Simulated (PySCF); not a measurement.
# CH5ClSSi: core binding energies at several levels of theory

How much do the core binding energies of CH5ClSSi (`CS[SiH2]Cl`) depend on the level of theory, and what does each level cost?

Programs: PySCF 2.14.0, with density-fitted response routines of our own. Each step states its level of theory. These are calculated values for one molecule in the gas phase, unless marked as measured. Atoms are numbered from 0 throughout.

### Step 1. Starting geometry

9 atoms, charge 0, multiplicity 1; geometry from: GFN2-xTB. The atoms were then displaced at random by about 0.01 Å, so the start is not that level's minimum.

Bonds of the start (Å): C0–S1 1.81, S1–Si2 2.13, Si2–Cl3 2.04, C0–H4 1.07, C0–H5 1.09, C0–H6 1.10, Si2–H7 1.45, Si2–H8 1.48.

### Step 2. Relaxing the molecule at PBE0-D3(BJ)/def2-SVP

What the job is given:

```
{"job": {"xc": "PBE0", "basis": "def2-SVP", "d3": "d3bj", "grid": 1, "shake": 0.01, "kind": "geom"}, "charge": 0, "multiplicity": 1}
C     -1.550690    -0.022970    -0.152280
S     -0.171320     0.811910    -0.983910
Si     1.429820    -0.016040     0.146530
Cl     3.191540     0.727040    -0.577520
H     -1.496870    -1.079150    -0.289480
H     -1.587010     0.272330     0.893110
H     -2.459930     0.365920    -0.641570
H      1.435500    -1.457880     0.004610
H      1.266760     0.381700     1.566790
```

Command:

```console
> OMP_NUM_THREADS=1 python probes_run.py task.json out
```

This one command runs all jobs of the session in turn.

The log of the run:

```text
step   0  E = -1188.21657724  max force = 0.025845
step   1  E = -1188.21872821  max force = 0.005592
step   2  E = -1188.21882881  max force = 0.001305
step   3  E = -1188.21883578  max force = 0.000286
optimisation converged
```

It took 12 s on 1 thread of Arm Neoverse V2, shared host; peak memory 0.38 GiB.

Along the way:

| step | energy from step 0 (eV) | largest force component (eV/Å) |
| --- | --- | --- |
| 0 | 0.0000 | 1.3290 |
| 1 | -0.0585 | 0.2876 |
| 2 | -0.0613 | 0.0671 |
| 3 | -0.0615 | 0.0147 |

Distances of close pairs at the start and the end, largest changes first:

| bond | before (Å) | after (Å) | change (Å) |
| --- | --- | --- | --- |
| Si2–H7 | 1.449 | 1.491 | +0.042 |
| C0–H4 | 1.066 | 1.099 | +0.033 |
| Si2–Cl3 | 2.045 | 2.062 | +0.017 |
| C0–H5 | 1.087 | 1.100 | +0.013 |
| C0–S1 | 1.814 | 1.824 | +0.010 |
| Si2–H8 | 1.484 | 1.491 | +0.008 |
| C0–H6 | 1.103 | 1.098 | -0.005 |
| S1–Si2 | 2.128 | 2.130 | +0.002 |

The next job starts from the end point, and lists it.

| at the end point | value |
| --- | --- |
| point group (found at 0.08 Å tolerance) | Cs |
| rotational constants (GHz, main isotopes) | 10.344, 1.565, 1.394 |
| dipole moment (D) | 2.68 |

### Step 3. Core holes by ΔSCF: SCAN, X2C

What the job is given:

```
{"job": {"kind": "xps"}, "charge": 0, "multiplicity": 1}
C     -1.476832     0.172529    -0.287227
S     -0.064887     0.988790    -1.104824
Si     1.489795     0.103746     0.051003
Cl     3.272841     0.852527    -0.663202
H     -1.443691    -0.918814    -0.414640
H     -1.527881     0.423845     0.782141
H     -2.381974     0.553771    -0.778431
H      1.498071    -1.380629    -0.091494
H      1.360130     0.454327     1.494893
```

With the program's defaults for keys left out, this is: delta-SCF UKS SCAN, pcX-2 on the ionised atom, pcseg-1 elsewhere, spin-free X2C.

The log of the run:

```text
ground state, core basis on atom 0 (C), 124 functions
  cycle   1  E = -1191.83075226  |g| = 3.48e-01
  cycle   2  E = -1191.80286981  |g| = 4.57e-01
  cycle   3  E = -1191.86652475  |g| = 5.80e-02
  cycle   4  E = -1191.86758884  |g| = 1.94e-02
  cycle   5  E = -1191.86770491  |g| = 5.43e-03
  cycle   6  E = -1191.86771725  |g| = 2.12e-03
  cycle   7  E = -1191.86771539  |g| = 4.40e-04
  E(ground) = -1191.91882996 Eh
hole in C 1s of atom 0
  cycle   1  E = -1180.57264179  |g| = 1.50e+00
  cycle   2  E = -1178.95251919  |g| = 2.19e+00
  cycle   3  E = -1180.97879863  |g| = 4.94e-01
  cycle   4  E = -1181.09770019  |g| = 2.63e-01
  cycle   5  E = -1181.14133405  |g| = 7.88e-02
  cycle   6  E = -1181.14413095  |g| = 2.30e-02
  cycle   7  E = -1181.14447718  |g| = 6.66e-03
  cycle   8  E = -1181.14451181  |g| = 2.59e-03
  cycle   9  E = -1181.14451675  |g| = 1.43e-03
  cycle  10  E = -1181.14451832  |g| = 4.87e-04
  E(ion) = -1181.19566082 Eh   <S^2> = 0.7733   hole on atom = 1.000   binding energy = 291.792 eV
ground state, core basis on atom 1 (S), 135 functions
  cycle   1  E = -1192.01542892  |g| = 4.05e-01
  cycle   2  E = -1192.01520226  |g| = 4.76e-02
  cycle   3  E = -1192.01439202  |g| = 7.09e-02
  cycle   4  E = -1192.01582783  |g| = 4.90e-03
  cycle   5  E = -1192.01583101  |g| = 2.28e-03
  cycle   6  E = -1192.01583181  |g| = 2.66e-04
  E(ground) = -1192.05319802 Eh
hole in S 1s of atom 1
  cycle   1  E = -1099.77323416  |g| = 5.08e+00
  cycle   2  E = -1097.99997495  |g| = 2.63e+00
  cycle   3  E = -1091.97010208  |g| = 2.89e+00
  cycle   4  E = -1100.86680683  |g| = 4.31e-01
  cycle   5  E = -1100.84485167  |g| = 4.83e-01
  cycle   6  E = -1100.99392615  |g| = 4.47e-02
  cycle   7  E = -1100.99512049  |g| = 1.30e-02
  cycle   8  E = -1100.99519948  |g| = 4.64e-03
  cycle   9  E = -1100.99521112  |g| = 7.02e-04
  cycle  10  E = -1100.99521166  |g| = 2.96e-04
  E(ion) = -1101.02323182 Eh   <S^2> = 0.7515   hole on atom = 1.000   binding energy = 2477.052 eV
hole in S 2p of atom 1
  cycle   1  E = -1185.33322667  |g| = 1.53e+00
  cycle   2  E = -1185.18473118  |g| = 1.32e+00
  cycle   3  E = -1185.72026800  |g| = 3.13e-01
  cycle   4  E = -1185.77190753  |g| = 1.19e-01
  cycle   5  E = -1185.77820394  |g| = 5.58e-02
  cycle   6  E = -1185.77987988  |g| = 1.12e-02
  cycle   7  E = -1185.77994105  |g| = 4.24e-03
  cycle   8  E = -1185.77995264  |g| = 1.19e-03
  cycle   9  E = -1185.77995351  |g| = 8.66e-04
  cycle  10  E = -1185.77995036  |g| = 3.18e-04
  E(ion) = -1185.82395488 Eh   <S^2> = 0.7532   hole on atom = 1.001   binding energy = 169.506 eV
  2p3/2 = 169.265 eV   2p1/2 = 170.514 eV
ground state, core basis on atom 2 (Si), 135 functions
  cycle   1  E = -1191.96446444  |g| = 2.89e-01
  cycle   2  E = -1191.96432453  |g| = 5.07e-02
  cycle   3  E = -1191.96390835  |g| = 5.70e-02
  cycle   4  E = -1191.96477305  |g| = 1.05e-02
  cycle   5  E = -1191.96480175  |g| = 1.62e-03
  cycle   6  E = -1191.96480416  |g| = 2.08e-04
  E(ground) = -1191.97497687 Eh
hole in Si 1s of atom 2
  cycle   1  E = -1122.97914591  |g| = 4.35e+00
  cycle   2  E = -1122.44308755  |g| = 2.43e+00
  cycle   3  E = -1123.02691229  |g| = 1.19e+00
  cycle   4  E = -1123.93545808  |g| = 4.12e-01
  cycle   5  E = -1124.04062589  |g| = 7.84e-02
  cycle   6  E = -1124.04303965  |g| = 3.98e-02
  cycle   7  E = -1124.04407880  |g| = 1.37e-02
  cycle   8  E = -1124.04419583  |g| = 3.42e-03
  cycle   9  E = -1124.04420367  |g| = 1.23e-03
  cycle  10  E = -1124.04420618  |g| = 4.29e-04
  E(ion) = -1124.06095802 Eh   <S^2> = 0.7526   hole on atom = 1.000   binding energy = 1848.035 eV
hole in Si 2p of atom 2
  cycle   1  E = -1187.64061598  |g| = 1.24e+00
  cycle   2  E = -1187.05079315  |g| = 1.45e+00
  cycle   3  E = -1187.81296916  |g| = 4.79e-01
  cycle   4  E = -1187.96208503  |g| = 1.24e-01
  cycle   5  E = -1187.97115570  |g| = 3.83e-02
  cycle   6  E = -1187.97200500  |g| = 1.40e-02
  cycle   7  E = -1187.97213604  |g| = 3.63e-03
  cycle   8  E = -1187.97214314  |g| = 9.44e-04
  cycle   9  E = -1187.97214363  |g| = 3.72e-04
  E(ion) = -1187.99186045 Eh   <S^2> = 0.7520   hole on atom = 1.003   binding energy = 108.386 eV
  2p3/2 = 108.121 eV   2p1/2 = 108.748 eV
ground state, core basis on atom 3 (Cl), 135 functions
  cycle   1  E = -1192.05309662  |g| = 4.85e-01
  cycle   2  E = -1192.05316770  |g| = 4.80e-02
  cycle   3  E = -1192.05294428  |g| = 4.63e-02
  cycle   4  E = -1192.05350885  |g| = 1.12e-02
  cycle   5  E = -1192.05354090  |g| = 2.39e-03
  cycle   6  E = -1192.05354272  |g| = 2.33e-04
  E(ground) = -1192.08847493 Eh
hole in Cl 1s of atom 3
  cycle   1  E = -1086.84902084  |g| = 5.47e+00
  cycle   2  E = -1086.15182250  |g| = 2.41e+00
  cycle   3  E = -1082.70078750  |g| = 2.40e+00
  cycle   4  E = -1088.02952494  |g| = 3.37e-01
  cycle   5  E = -1088.02990995  |g| = 3.34e-01
  cycle   6  E = -1088.08992995  |g| = 5.95e-02
  cycle   7  E = -1088.09182017  |g| = 2.41e-02
  cycle   8  E = -1088.09216465  |g| = 5.54e-03
  cycle   9  E = -1088.09217586  |g| = 2.55e-03
  cycle  10  E = -1088.09218056  |g| = 7.28e-04
  cycle  11  E = -1088.09217990  |g| = 8.23e-05
  E(ion) = -1088.13552800 Eh   <S^2> = 0.7521   hole on atom = 1.000   binding energy = 2828.704 eV
hole in Cl 2p of atom 3
  cycle   1  E = -1183.98455349  |g| = 1.70e+00
  cycle   2  E = -1182.77632258  |g| = 1.62e+00
  cycle   3  E = -1184.08300978  |g| = 6.92e-01
  cycle   4  E = -1184.43644000  |g| = 1.32e-01
  cycle   5  E = -1184.44386153  |g| = 8.12e-02
  cycle   6  E = -1184.44767251  |g| = 1.87e-02
  cycle   7  E = -1184.44791165  |g| = 6.92e-03
  cycle   8  E = -1184.44793927  |g| = 1.50e-03
  cycle   9  E = -1184.44794210  |g| = 7.90e-04
  cycle  10  E = -1184.44794059  |g| = 2.19e-04
  E(ion) = -1184.49228962 Eh   <S^2> = 0.7520   hole on atom = 1.001   binding energy = 206.703 eV
  2p3/2 = 206.113 eV   2p1/2 = 207.768 eV
```

Run time: 24 s. Hardware: 1 thread of Arm Neoverse V2, shared host; peak memory 0.46 GiB.

The holes in one table. −ε is the ground-state orbital energy:

| hole | stands for | environment | ΔSCF (eV; 2p as the shell's mean) | −ε (eV) | ⟨S²⟩ |
| --- | --- | --- | --- | --- | --- |
| C1s on C0 | C0 | methyl carbon bonded to S | 291.79 | 275.0 | 0.773 |
| S1s on S1 | S1 | sulfur bonded to C, Si | 2477.05 | 2415.1 | 0.751 |
| S2p on S1 | S1 | sulfur bonded to C, Si | 169.68 | 158.2 | 0.753 |
| Si1s on Si2 | Si2 | silicon bonded to Cl, S, 2 H | 1848.03 | 1795.0 | 0.753 |
| Si2p on Si2 | Si2 | silicon bonded to Cl, S, 2 H | 108.33 | 97.7 | 0.752 |
| Cl1s on Cl3 | Cl3 | chlorine bonded to Si | 2828.70 | 2763.7 | 0.752 |
| Cl2p on Cl3 | Cl3 | chlorine bonded to Si | 206.66 | 193.5 | 0.752 |

With the spin-orbit splitting: S1 2p3/2 169.27, 2p1/2 170.51 eV; Si2 2p3/2 108.12, 2p1/2 108.75 eV; Cl3 2p3/2 206.11, 2p1/2 207.77 eV. The table gives each 2p level as the mean over the whole 2p shell (two parts 2p3/2, one part 2p1/2), which differs a little from the single hole in the log.

### Step 4. Core-electron binding energies: B3LYP, X2C

Same as in step 3 but for these lines:

```diff
@@ -1,2 +1,2 @@
-{"job": {"kind": "xps"}, "charge": 0, "multiplicity": 1}
+{"job": {"kind": "xps", "xc": "B3LYP"}, "charge": 0, "multiplicity": 1}
 C     -1.476832     0.172529    -0.287227
```

Level: delta-SCF UKS B3LYP, pcX-2 on the ionised atom, pcseg-1 elsewhere, spin-free X2C.

The log of the run:

```text
ground state, core basis on atom 0 (C), 124 functions
  cycle   1  E = -1191.85334919  |g| = 3.26e-01
  cycle   2  E = -1191.83935819  |g| = 3.88e-01
  cycle   3  E = -1191.88676336  |g| = 3.47e-02
  cycle   4  E = -1191.88711429  |g| = 1.20e-02
  cycle   5  E = -1191.88715540  |g| = 4.25e-03
  cycle   6  E = -1191.88716233  |g| = 1.00e-03
  cycle   7  E = -1191.88716180  |g| = 2.12e-04
  E(ground) = -1191.88640777 Eh
hole in C 1s of atom 0
  cycle   1  E = -1180.59929724  |g| = 1.51e+00
  cycle   2  E = -1179.78943101  |g| = 1.90e+00
  cycle   3  E = -1181.10828049  |g| = 3.26e-01
  cycle   4  E = -1181.15361719  |g| = 1.23e-01
  cycle   5  E = -1181.16273881  |g| = 3.09e-02
  cycle   6  E = -1181.16326595  |g| = 8.31e-03
  cycle   7  E = -1181.16331497  |g| = 2.05e-03
  cycle   8  E = -1181.16331881  |g| = 7.88e-04
  cycle   9  E = -1181.16331806  |g| = 3.38e-04
  E(ion) = -1181.16251308 Eh   <S^2> = 0.7621   hole on atom = 1.000   binding energy = 291.812 eV
ground state, core basis on atom 1 (S), 135 functions
  cycle   1  E = -1192.02259553  |g| = 2.23e-01
  cycle   2  E = -1192.02270104  |g| = 3.74e-02
  cycle   3  E = -1192.02272620  |g| = 2.35e-02
  cycle   4  E = -1192.02281937  |g| = 5.30e-03
  cycle   5  E = -1192.02282815  |g| = 9.85e-04
  cycle   6  E = -1192.02282872  |g| = 1.45e-04
  E(ground) = -1192.02214875 Eh
hole in S 1s of atom 1
  cycle   1  E = -1099.86221453  |g| = 5.14e+00
  cycle   2  E = -1100.21028380  |g| = 2.17e+00
  cycle   3  E = -1100.74627609  |g| = 8.13e-01
  cycle   4  E = -1101.03390103  |g| = 2.62e-01
  cycle   5  E = -1101.06848668  |g| = 7.72e-02
  cycle   6  E = -1101.07141099  |g| = 1.50e-02
  cycle   7  E = -1101.07152266  |g| = 3.64e-03
  cycle   8  E = -1101.07153055  |g| = 4.55e-04
  E(ion) = -1101.07086455 Eh   <S^2> = 0.7515   hole on atom = 1.000   binding energy = 2474.911 eV
hole in S 2p of atom 1
  cycle   1  E = -1185.36858077  |g| = 1.52e+00
  cycle   2  E = -1185.32616986  |g| = 1.24e+00
  cycle   3  E = -1185.77717812  |g| = 2.09e-01
  cycle   4  E = -1185.79855766  |g| = 9.48e-02
  cycle   5  E = -1185.80307031  |g| = 3.04e-02
  cycle   6  E = -1185.80356432  |g| = 2.65e-03
  cycle   7  E = -1185.80356948  |g| = 7.70e-04
  cycle   8  E = -1185.80356867  |g| = 2.73e-04
  E(ion) = -1185.80291020 Eh   <S^2> = 0.7518   hole on atom = 1.001   binding energy = 169.234 eV
  2p3/2 = 168.940 eV   2p1/2 = 170.171 eV
ground state, core basis on atom 2 (Si), 135 functions
  cycle   1  E = -1191.95600942  |g| = 1.66e-01
  cycle   2  E = -1191.95603756  |g| = 4.35e-02
  cycle   3  E = -1191.95606228  |g| = 3.18e-02
  cycle   4  E = -1191.95629674  |g| = 6.63e-03
  cycle   5  E = -1191.95630634  |g| = 7.17e-04
  cycle   6  E = -1191.95630689  |g| = 1.32e-04
  E(ground) = -1191.95593399 Eh
hole in Si 1s of atom 2
  cycle   1  E = -1123.00877253  |g| = 4.39e+00
  cycle   2  E = -1122.84881305  |g| = 2.27e+00
  cycle   3  E = -1123.44570355  |g| = 9.89e-01
  cycle   4  E = -1124.01481770  |g| = 3.53e-01
  cycle   5  E = -1124.09272771  |g| = 4.95e-02
  cycle   6  E = -1124.09380459  |g| = 1.85e-02
  cycle   7  E = -1124.09402730  |g| = 4.51e-03
  cycle   8  E = -1124.09404044  |g| = 1.16e-03
  cycle   9  E = -1124.09404230  |g| = 2.53e-04
  E(ion) = -1124.09366589 Eh   <S^2> = 0.7519   hole on atom = 1.000   binding energy = 1846.626 eV
hole in Si 2p of atom 2
  cycle   1  E = -1187.64000080  |g| = 1.23e+00
  cycle   2  E = -1187.31406876  |g| = 1.28e+00
  cycle   3  E = -1187.88755063  |g| = 3.64e-01
  cycle   4  E = -1187.97161243  |g| = 8.49e-02
  cycle   5  E = -1187.97597554  |g| = 1.90e-02
  cycle   6  E = -1187.97619881  |g| = 4.12e-03
  cycle   7  E = -1187.97621045  |g| = 1.13e-03
  cycle   8  E = -1187.97621119  |g| = 4.20e-04
  E(ion) = -1187.97592534 Eh   <S^2> = 0.7526   hole on atom = 1.002   binding energy = 108.302 eV
  2p3/2 = 108.033 eV   2p1/2 = 108.656 eV
ground state, core basis on atom 3 (Cl), 135 functions
  cycle   1  E = -1192.07148901  |g| = 2.63e-01
  cycle   2  E = -1192.07162455  |g| = 4.19e-02
  cycle   3  E = -1192.07165625  |g| = 2.75e-02
  cycle   4  E = -1192.07182605  |g| = 6.47e-03
  cycle   5  E = -1192.07183656  |g| = 1.30e-03
  cycle   6  E = -1192.07183760  |g| = 1.41e-04
  E(ground) = -1192.07114283 Eh
hole in Cl 1s of atom 3
  cycle   1  E = -1086.96094295  |g| = 5.52e+00
  cycle   2  E = -1087.61123229  |g| = 2.07e+00
  cycle   3  E = -1088.09383786  |g| = 5.50e-01
  cycle   4  E = -1088.19114334  |g| = 1.79e-01
  cycle   5  E = -1088.20641383  |g| = 6.81e-02
  cycle   6  E = -1088.20890584  |g| = 6.92e-03
  cycle   7  E = -1088.20892560  |g| = 3.26e-03
  cycle   8  E = -1088.20893198  |g| = 3.07e-04
  E(ion) = -1088.20818944 Eh   <S^2> = 0.7511   hole on atom = 1.000   binding energy = 2826.255 eV
hole in Cl 2p of atom 3
  cycle   1  E = -1184.02690306  |g| = 1.66e+00
  cycle   2  E = -1184.16541312  |g| = 1.14e+00
  cycle   3  E = -1184.47787494  |g| = 1.36e-01
  cycle   4  E = -1184.48303527  |g| = 1.00e-01
  cycle   5  E = -1184.48902788  |g| = 1.79e-02
  cycle   6  E = -1184.48918752  |g| = 2.88e-03
  cycle   7  E = -1184.48919336  |g| = 6.56e-04
  cycle   8  E = -1184.48919300  |g| = 2.94e-04
  E(ion) = -1184.48856546 Eh   <S^2> = 0.7520   hole on atom = 1.001   binding energy = 206.332 eV
  2p3/2 = 205.682 eV   2p1/2 = 207.332 eV
```

It took 32 s on 1 thread of Arm Neoverse V2, shared host; peak memory 0.54 GiB.

Binding energies by hole, beside the orbital energy of the ground state; the difference holds orbital relaxation and, for a density functional, its self-interaction error:

| hole | stands for | environment | ΔSCF (eV; 2p as the shell's mean) | −ε (eV) | ⟨S²⟩ |
| --- | --- | --- | --- | --- | --- |
| C1s on C0 | C0 | methyl carbon bonded to S | 291.81 | 278.3 | 0.762 |
| S1s on S1 | S1 | sulfur bonded to C, Si | 2474.91 | 2425.2 | 0.752 |
| S2p on S1 | S1 | sulfur bonded to C, Si | 169.35 | 160.4 | 0.752 |
| Si1s on Si2 | Si2 | silicon bonded to Cl, S, 2 H | 1846.63 | 1804.5 | 0.752 |
| Si2p on Si2 | Si2 | silicon bonded to Cl, S, 2 H | 108.24 | 100.3 | 0.753 |
| Cl1s on Cl3 | Cl3 | chlorine bonded to Si | 2826.25 | 2772.1 | 0.751 |
| Cl2p on Cl3 | Cl3 | chlorine bonded to Si | 206.23 | 196.3 | 0.752 |

With the spin-orbit splitting: S1 2p3/2 168.94, 2p1/2 170.17 eV; Si2 2p3/2 108.03, 2p1/2 108.66 eV; Cl3 2p3/2 205.68, 2p1/2 207.33 eV. The table gives each 2p level as the mean over the whole 2p shell (two parts 2p3/2, one part 2p1/2), which differs a little from the single hole in the log.

[end of part 1 of 4]
